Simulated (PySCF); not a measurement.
# C₃H₇BO: runs on many settings

Aim: see how C₃H₇BO (`BOCC=C`) answers to the choice of functional, basis, grid and SCF options.

Computed with PySCF 2.14.0, with density-fitted response routines of our own, on a single molecule, in the gas phase or a continuum. Atoms are numbered from 0 throughout.

**1. The molecule as given**

12 atoms, charge 0, multiplicity 1; geometry from: GFN2-xTB.

Bonds of the start (Å): B0–O1 1.32, O1–C2 1.41, C2–C3 1.50, C3–C4 1.32, B0–H5 1.17, B0–H6 1.18, C2–H7 1.10, C2–H8 1.10, C3–H9 1.08, C4–H10 1.08, C4–H11 1.08.

**2. NMR shieldings: PBE0/pcSseg-1**

The job: settings as JSON, then the geometry in Å.

```
{"job": {"kind": "nmr", "xc": "PBE0", "basis": "pcSseg-1"}, "charge": 0, "multiplicity": 1}
B      1.776819     0.891641     0.598862
O      0.907810     0.624267    -0.357988
C      0.377460    -0.648277    -0.629712
C     -1.109576    -0.708892    -0.423615
C     -1.850364     0.292470     0.009467
H      2.101631     2.014085     0.686920
H      2.209216     0.056028     1.315649
H      0.859315    -1.413428    -0.001523
H      0.600494    -0.884333    -1.680234
H     -1.543907    -1.669821    -0.664577
H     -2.914275     0.197119     0.141097
H     -1.413425     1.248455     0.244405
```

With the program's defaults for keys left out, this is: GIAO PBE0/pcSseg-1 NMR shielding, non-relativistic, gas phase.

On the command line:

```console
$ OMP_NUM_THREADS=1 python probes_run.py task.json out
```

The driver reads the jobs from task.json and runs them one after another.

The log of the run:

```text
coarse grid: 9776 points
cycle   1  E = -218.2020387881  dE =  5.111e-01  |g| = 5.660e-01  |ddm| = 2.881e+00
cycle   2  E = -218.1199612393  dE =  8.208e-02  |g| = 8.777e-01  |ddm| = 1.105e+00
cycle   3  E = -218.2643553978  dE = -1.444e-01  |g| = 9.658e-02  |ddm| = 7.398e-01
cycle   4  E = -218.2661728289  dE = -1.817e-03  |g| = 2.780e-02  |ddm| = 8.033e-02
cycle   5  E = -218.2663564646  dE = -1.836e-04  |g| = 5.201e-03  |ddm| = 2.464e-02
cycle   6  E = -218.2663627645  dE = -6.300e-06  |g| = 1.360e-03  |ddm| = 5.546e-03
final grid: 93648 points
cycle   7  E = -218.3073077746  dE = -2.437e-05  |g| = 1.033e-02  |ddm| = 1.969e-02
cycle   8  E = -218.3072853048  dE =  2.247e-05  |g| = 1.552e-02  |ddm| = 1.471e-02
cycle   9  E = -218.3073277795  dE = -4.247e-05  |g| = 1.415e-03  |ddm| = 9.717e-03
cycle  10  E = -218.3073282527  dE = -4.733e-07  |g| = 1.504e-04  |ddm| = 1.335e-03
cycle  11  E = -218.3073282577  dE = -5.014e-09  |g| = 4.906e-05  |ddm| = 1.562e-04
cycle  12  E = -218.3073282583  dE = -5.552e-10  |g| = 2.107e-05  |ddm| = 5.346e-05
converged SCF energy = -218.3073282583

GIAO shielding tensors (ppm)
atom      isotropic    diamagn.    paramagn.     s11        s22        s33       span
  0 B       54.697     195.846    -141.149     22.519     42.916     98.655     76.136
  1 O      114.942     395.899    -280.957   -109.964    103.239    351.553    461.517
  2 C      107.062     243.702    -136.639     79.200     92.155    149.832     70.632
  3 C       43.030     257.937    -214.907    -76.066     55.396    149.760    225.826
  4 C       67.115     254.285    -187.170    -48.830     70.156    180.019    228.848
  5 H       26.645      30.699      -4.053     26.007     26.260     27.669      1.662
  6 H       26.552      31.038      -4.486     25.207     26.717     27.732      2.525
  7 H       26.965      30.115      -3.150     23.788     27.043     30.064      6.276
  8 H       26.462      28.356      -1.894     22.754     26.052     30.579      7.825
  9 H       25.530      30.451      -4.921     24.466     24.733     27.392      2.926
 10 H       26.078      28.864      -2.787     23.471     25.561     29.201      5.729
 11 H       25.887      31.805      -5.918     23.039     24.586     30.036      6.997
```

Wall time 7.8 s (1 thread of Arm Neoverse V2, shared host); peak memory 0.55 GiB.

Shifts follow as δ = σ(reference) − σ, with reference shieldings (ppm) from runs at the same level and on the same kind of geometry: ¹H TMS 31.72, ¹³C TMS 186.9, ¹⁷O H2O 336.1, ¹¹B BF3·OEt2 100.1. The references are single molecules in the gas phase, so shifts against H2O, NH3, PH3, H3PO4 or CFCl3 are not on the usual liquid scales and can be off by tens of ppm. Atoms listed in one row are averaged.

```csv
atoms,environment,σ (ppm),δ (ppm),δ scaled to CDCl3
C3,alkene CH,43.0,143.9,138.5
C4,terminal =CH2 carbon,67.1,119.8,115.0
C2,allylic sp3 CH2 bonded to O,107.1,79.9,76.0
H9,hydrogen on an alkene CH,25.53,6.19,5.94
H11,hydrogen on a terminal =CH2 carbon,25.89,5.83,5.60
H10,hydrogen on a terminal =CH2 carbon,26.08,5.64,5.42
"H5, H6",hydrogen on a boron bonded to O,26.60,5.12,–
"H7, H8",hydrogen on an allylic sp3 CH2 bonded to O,26.71,5.00,4.82
B0,"boron bonded to O, 2 H",54.7,45.4,–
O1,"oxygen bonded to C, B",114.9,221.1,–
```

The scaled column applies a straight-line fit of computed shieldings to shifts measured in CDCl3 (root-mean-square error 0.16 ppm for H, 1.9 ppm for C).

Charges from the same density, by scheme (e):

| atoms | Mulliken | IAO | Hirshfeld | ESP fit |
| --- | --- | --- | --- | --- |
| B0 | 0.27 | 0.13 | 0.16 | 0.46 |
| O1 | -0.46 | -0.34 | -0.13 | -0.38 |
| C2 | 0.14 | -0.05 | 0.02 | 0.17 |
| C3 | -0.31 | -0.15 | -0.05 | -0.10 |
| C4 | -0.13 | -0.32 | -0.11 | -0.45 |

Mayer bond orders: B0–O1 1.28, O1–C2 0.88, C2–C3 1.02, C3–C4 2.00.

**3. Ultraviolet spectrum: PBE0/def2-SVPD**

The job, as its differences from that of step 2:

```diff
@@ -1,2 +1,2 @@
-{"job": {"kind": "nmr", "xc": "PBE0", "basis": "pcSseg-1"}, "charge": 0, "multiplicity": 1}
+{"job": {"kind": "uv", "xc": "PBE0", "basis": "def2-SVPD", "nstates": 6, "ntriplets": 2}, "charge": 0, "multiplicity": 1}
 B      1.776819     0.891641     0.598862
```

Method: TDDFT PBE0/def2-SVPD, vertical, gas phase, core orbitals frozen in the response.

The log of the run:

```text
coarse grid: 9776 points
cycle   1  E = -218.0803772010  dE =  4.698e-01  |g| = 5.401e-01  |ddm| = 4.767e+00
cycle   2  E = -217.9975146704  dE =  8.286e-02  |g| = 8.528e-01  |ddm| = 1.658e+00
cycle   3  E = -218.1403221197  dE = -1.428e-01  |g| = 8.908e-02  |ddm| = 9.544e-01
cycle   4  E = -218.1419065515  dE = -1.584e-03  |g| = 2.851e-02  |ddm| = 1.585e-01
cycle   5  E = -218.1421091306  dE = -2.026e-04  |g| = 5.032e-03  |ddm| = 5.312e-02
cycle   6  E = -218.1421152816  dE = -6.151e-06  |g| = 1.365e-03  |ddm| = 1.235e-02
final grid: 93648 points
cycle   7  E = -218.1824609416  dE = -2.631e-05  |g| = 9.347e-03  |ddm| = 9.039e-02
cycle   8  E = -218.1824416660  dE =  1.928e-05  |g| = 1.397e-02  |ddm| = 2.421e-02
cycle   9  E = -218.1824787355  dE = -3.707e-05  |g| = 1.324e-03  |ddm| = 1.417e-02
cycle  10  E = -218.1824791717  dE = -4.362e-07  |g| = 1.625e-04  |ddm| = 2.064e-03
cycle  11  E = -218.1824791776  dE = -5.896e-09  |g| = 4.646e-05  |ddm| = 3.949e-04
cycle  12  E = -218.1824791781  dE = -5.335e-10  |g| = 1.865e-05  |ddm| = 1.103e-04
converged SCF energy = -218.1824791781

Static polarisability (au): isotropic 55.282, principal 43.981 59.288 62.577

Singlet excitations
state   eV       nm        f      main configurations
  1   6.3024    196.7   0.00297   H-1->L 0.72, H->L 0.27
  2   6.4169    193.2   0.00953   H->L 0.72, H-1->L 0.27
  3   7.2883    170.1   0.01669   H->L+2 0.91
  4   7.5863    163.4   0.27851   H->L+1 0.68, H-1->L+1 0.24
  5   7.7727    159.5   0.08145   H-1->L+1 0.75, H->L+1 0.22
  6   7.9815    155.3   0.00743   H->L+3 0.69, H->L+4 0.19

Triplet excitations (Tamm-Dancoff, eV): 4.5069 5.6874
```

It took 12 s on 1 thread of Arm Neoverse V2, shared host; peak memory 0.67 GiB.

Frontier orbitals and where they lie:

```csv
orbital,eV,atoms
HOMO−3,-10.38,"O1 26 %, C2 16 %, C4 11 %"
HOMO−2,-9.53,"O1 36 %, C2 17 %, C3 16 %"
HOMO−1,-8.59,"O1 31 %, B0 29 %, H6 17 %"
HOMO,-7.75,"C4 38 %, C3 35 %, C2 9 %"
LUMO,-0.35,"B0 46 %, O1 25 %, H6 12 %"
LUMO+1,0.19,"C4 36 %, C3 35 %, H11 6 %"
LUMO+2,0.74,"B0 33 %, C2 12 %, C3 12 %"
```

With each of the 6 states as a Gaussian band of 0.4 eV half-width at 1/e, the curve within the window shown has maxima at 194 nm (ε 510), 163 nm (ε 15,000) L/(mol cm). Beyond the last state computed it falls off for lack of states. The curve at chosen wavelengths:

```json
{"nm": "150", "ε (L/mol/cm)": "1377"}
{"nm": "153", "ε (L/mol/cm)": "3753"}
{"nm": "155", "ε (L/mol/cm)": "6214"}
{"nm": "158", "ε (L/mol/cm)": "10528"}
{"nm": "161", "ε (L/mol/cm)": "13812"}
{"nm": "163", "ε (L/mol/cm)": "14521"}
{"nm": "166", "ε (L/mol/cm)": "13076"}
{"nm": "169", "ε (L/mol/cm)": "9688"}
{"nm": "171", "ε (L/mol/cm)": "7201"}
{"nm": "174", "ε (L/mol/cm)": "4070"}
{"nm": "177", "ε (L/mol/cm)": "2043"}
{"nm": "179", "ε (L/mol/cm)": "1249"}
{"nm": "182", "ε (L/mol/cm)": "642"}
{"nm": "185", "ε (L/mol/cm)": "449"}
{"nm": "188", "ε (L/mol/cm)": "442"}
{"nm": "190", "ε (L/mol/cm)": "470"}
{"nm": "193", "ε (L/mol/cm)": "503"}
{"nm": "196", "ε (L/mol/cm)": "492"}
{"nm": "198", "ε (L/mol/cm)": "459"}
{"nm": "201", "ε (L/mol/cm)": "379"}
{"nm": "204", "ε (L/mol/cm)": "285"}
{"nm": "206", "ε (L/mol/cm)": "224"}
{"nm": "209", "ε (L/mol/cm)": "146"}
{"nm": "212", "ε (L/mol/cm)": "89"}
{"nm": "214", "ε (L/mol/cm)": "61"}
{"nm": "217", "ε (L/mol/cm)": "33"}
```

Ground-state properties from the same run:

| property | computed |
| --- | --- |
| dipole moment (D) | 1.68 |
| polarisability (Å³) | 8.19 |
| HOMO–LUMO gap (eV) | 7.40 |
| −ε(HOMO) (eV) | 7.75 |

**4. J couplings: BP86/pcSseg-1**

The job, as its differences from that of step 3:

```diff
@@ -1,2 +1,2 @@
-{"job": {"kind": "uv", "xc": "PBE0", "basis": "def2-SVPD", "nstates": 6, "ntriplets": 2}, "charge": 0, "multiplicity": 1}
+{"job": {"kind": "j", "xc": "BP86", "basis": "pcSseg-1"}, "charge": 0, "multiplicity": 1}
 B      1.776819     0.891641     0.598862
```

With the program's defaults for keys left out, this is: BP86/pcSseg-1 indirect spin-spin coupling, non-relativistic, gas phase.

The log of the run:

```text
coarse grid: 9776 points
cycle   1  E = -218.4114770154  dE =  4.062e-01  |g| = 6.927e-01  |ddm| = 2.950e+00
cycle   2  E = -218.0816800500  dE =  3.298e-01  |g| = 1.449e+00  |ddm| = 1.908e+00
cycle   3  E = -218.4997343045  dE = -4.181e-01  |g| = 2.380e-01  |ddm| = 1.499e+00
cycle   4  E = -218.5119921483  dE = -1.226e-02  |g| = 5.430e-02  |ddm| = 1.976e-01
cycle   5  E = -218.5126704873  dE = -6.783e-04  |g| = 1.753e-02  |ddm| = 6.326e-02
cycle   6  E = -218.5127331659  dE = -6.268e-05  |g| = 9.190e-03  |ddm| = 2.346e-02
cycle   7  E = -218.5127537572  dE = -2.059e-05  |g| = 3.208e-03  |ddm| = 9.112e-03
cycle   8  E = -218.5127564810  dE = -2.724e-06  |g| = 4.398e-04  |ddm| = 2.896e-03
final grid: 93648 points
cycle   9  E = -218.5693315693  dE = -3.398e-05  |g| = 1.038e-02  |ddm| = 2.377e-02
cycle  10  E = -218.5692668162  dE =  6.475e-05  |g| = 2.168e-02  |ddm| = 1.834e-02
cycle  11  E = -218.5693503526  dE = -8.354e-05  |g| = 2.307e-03  |ddm| = 1.415e-02
cycle  12  E = -218.5693516609  dE = -1.308e-06  |g| = 3.040e-04  |ddm| = 2.475e-03
cycle  13  E = -218.5693516821  dE = -2.124e-08  |g| = 9.789e-05  |ddm| = 3.325e-04
cycle  14  E = -218.5693516847  dE = -2.543e-09  |g| = 2.291e-05  |ddm| = 9.353e-05
cycle  15  E = -218.5693516847  dE = -5.582e-11  |g| = 1.706e-05  |ddm| = 2.799e-05
converged SCF energy = -218.5693516847

Indirect spin-spin couplings (Hz)
  i      j    bonds     total        FC       PSO       DSO        SD
  0 B    1 O    1    -14.838   -22.113     7.768    -0.093    -0.399
  0 B    2 C    2     -0.814    -0.431    -0.264    -0.138     0.020
  0 B    3 C    3      1.716     1.742     0.080    -0.100    -0.007
  0 B    5 H    1    139.534   139.457    -1.054     0.745     0.385
  0 B    6 H    1    133.408   133.429    -1.145     0.778     0.346
  0 B    7 H    3      4.383     4.748    -0.282    -0.033    -0.051
  0 B    8 H    3      4.261     4.478     0.504    -0.722     0.001
  0 B    9 H    4      0.260     0.360     0.426    -0.518    -0.008
  1 O    2 C    1     13.446    13.899    -0.326    -0.127         -
  1 O    3 C    2     -2.449    -2.774     0.330    -0.005         -
  1 O    4 C    3     -2.722    -2.884     0.173    -0.012         -
  1 O    5 H    2    -14.811   -16.035     1.112     0.111         -
  1 O    6 H    2      3.141     1.753     1.204     0.183         -
  1 O    7 H    2     -1.057    -0.859    -0.342     0.143         -
  1 O    8 H    2     -4.909    -4.562    -0.430     0.082         -
  1 O    9 H    3     -4.435    -4.643    -0.054     0.262         -
  1 O   10 H    4     -0.325    -0.354    -0.149     0.179         -
  2 C    3 C    1     52.987    54.386    -1.629     0.230         -
  2 C    4 C    2     -2.419    -2.009    -0.369    -0.042         -
  2 C    5 H    3     10.176    10.321     0.371    -0.516         -
  2 C    6 H    3      7.948     8.043    -0.069    -0.026         -
  2 C    7 H    1    146.977   145.743     0.246     0.988         -
  2 C    8 H    1    151.601   150.350     0.292     0.959         -
  2 C    9 H    2      9.639     9.810    -0.006    -0.165         -
  2 C   10 H    3      8.387     8.563     0.301    -0.477         -
  2 C   11 H    3      5.670     5.772    -0.053    -0.050         -
  3 C    4 C    1     92.195   101.276    -9.232     0.150         -
  3 C    5 H    4     -0.733    -0.624     0.170    -0.278         -
  3 C    6 H    4     -0.466    -0.415     0.096    -0.148         -
  3 C    7 H    2     -4.319    -4.179    -0.051    -0.089         -
  3 C    8 H    2     -5.158    -5.034    -0.026    -0.098         -
  3 C    9 H    1    151.050   149.658     0.569     0.823         -
  3 C   10 H    2     -1.031     0.774    -1.262    -0.544         -
  3 C   11 H    2     -3.422    -1.472    -1.467    -0.483         -
  4 C    7 H    3      5.193     5.353     0.250    -0.410         -
  4 C    8 H    3      5.284     5.448     0.256    -0.420         -
  4 C    9 H    2     -3.140    -1.385    -1.180    -0.575         -
  4 C   10 H    1    156.609   155.280     0.737     0.592         -
  4 C   11 H    1    154.962   153.691     0.597     0.673         -
  5 H    6 H    2      9.382     9.752     1.693    -2.064         -
  5 H    7 H    4     -0.864    -0.493     1.181    -1.552         -
  5 H    8 H    4     -1.321    -1.020     1.338    -1.639         -
  5 H   10 H    6     -0.205    -0.032     0.734    -0.907         -
  6 H    7 H    4     -0.171    -0.377    -1.273     1.479         -
  6 H    8 H    4     -1.117    -0.851     1.050    -1.316         -
  6 H    9 H    5     -0.219    -0.061     0.749    -0.908         -
  7 H    8 H    2    -13.837   -13.768     2.003    -2.072         -
  7 H    9 H    3      1.583     1.602     0.443    -0.462         -
  7 H   10 H    4     -2.801    -2.496     1.372    -1.677         -
  7 H   11 H    4     -2.630    -2.340     1.115    -1.404         -
  8 H    9 H    3      1.631     1.644     0.470    -0.482         -
  8 H   10 H    4     -2.695    -2.387     1.390    -1.698         -
  8 H   11 H    4     -2.609    -2.317     1.139    -1.431         -
  9 H   10 H    3      7.758     8.260     0.301    -0.802         -
  9 H   11 H    3     12.281    13.255     2.358    -3.332         -
 10 H   11 H    2     -1.454    -1.348     3.383    -3.489         -
```

Wall time 10 s (1 thread of Arm Neoverse V2, shared host); peak memory 0.48 GiB.

The basis is not made for couplings: without tight functions at the nuclei these values are rough.

A choice of the couplings up to four bonds, sorted by the number of bonds, with means over like pairs; isotopes 11B, 13C, 1H, 17O:

```
  pair  bonds  J (Hz)  Fermi contact (Hz)  dihedral (°)
C4–H10      1   156.6               155.3             –
C4–H11      1   155.0               153.7             –
 C3–H9      1   151.1               149.7             –
 C2–H7      1   149.3               148.0             –
 B0–H5      1   136.5               136.4             –
 C3–C4      1    92.2               101.3             –
 C2–C3      1    53.0                54.4             –
 B0–O1      1   -14.8               -22.1             –
 O1–C2      1    13.4                13.9             –
 H7–H8      2   -13.8               -13.8             –
 C2–H9      2     9.6                 9.8             –
 H5–H6      2     9.4                 9.8             –
 O1–H5      2    -5.8                -7.1             –
 C3–H7      2    -4.7                -4.6             –
C3–H11      2    -3.4                -1.5             –
 C4–H9      2    -3.1                -1.4             –
 O1–H7      2    -3.0                -2.7             –
 O1–C3      2    -2.4                -2.8             –
H9–H11      3    12.3                13.3          -180
 C2–H5      3     9.1                 9.2             –
C2–H10      3     8.4                 8.6          -180
H9–H10      3     7.8                 8.3             0
C2–H11      3     5.7                 5.8             0
 C4–H7      3     5.2                 5.4           121
 O1–H9      3    -4.4                -4.6           178
 B0–H7      3     4.3                 4.6             –
 O1–C4      3    -2.7                -2.9            -2
H7–H10      4    -2.7                -2.4             –
H7–H11      4    -2.6                -2.3             –
```

The spin-dipole term was solved for some atoms only; pairs without it lack that part.

The response was solved for the nuclei of B, C, H alone, so couplings that need other nuclei can be missing.

Quadrupole couplings from the field gradients of the same density:

| atom | isotope | eQq/h (MHz) | η |
| --- | --- | --- | --- |
| O1 | 17O | -8.376 | 0.52 |
| B0 | 11B | 4.348 | 0.36 |

Joined with the shifts from before (PBE0/pcSseg-1, scaled to CDCl3 for protons on carbon, raw for the others), the couplings predict the line list below for 400 MHz. Couplings to quadrupolar nuclei are left out.

¹H NMR δ 5.94 (ddt, J = 12.3, 7.8, 1.6 Hz, 1H), 5.60 (dtd, J = 12.3, 2.6, 1.5 Hz, 1H), 5.42 (dtd, J = 7.8, 2.7, 1.5 Hz, 1H), 5.12 (br, 2H), 4.82 (td, J = 2.7, 1.6 Hz, 2H). The letters are first-order; like nuclei with unlike couplings give more lines.

(Part 1 of 2 ends here.)
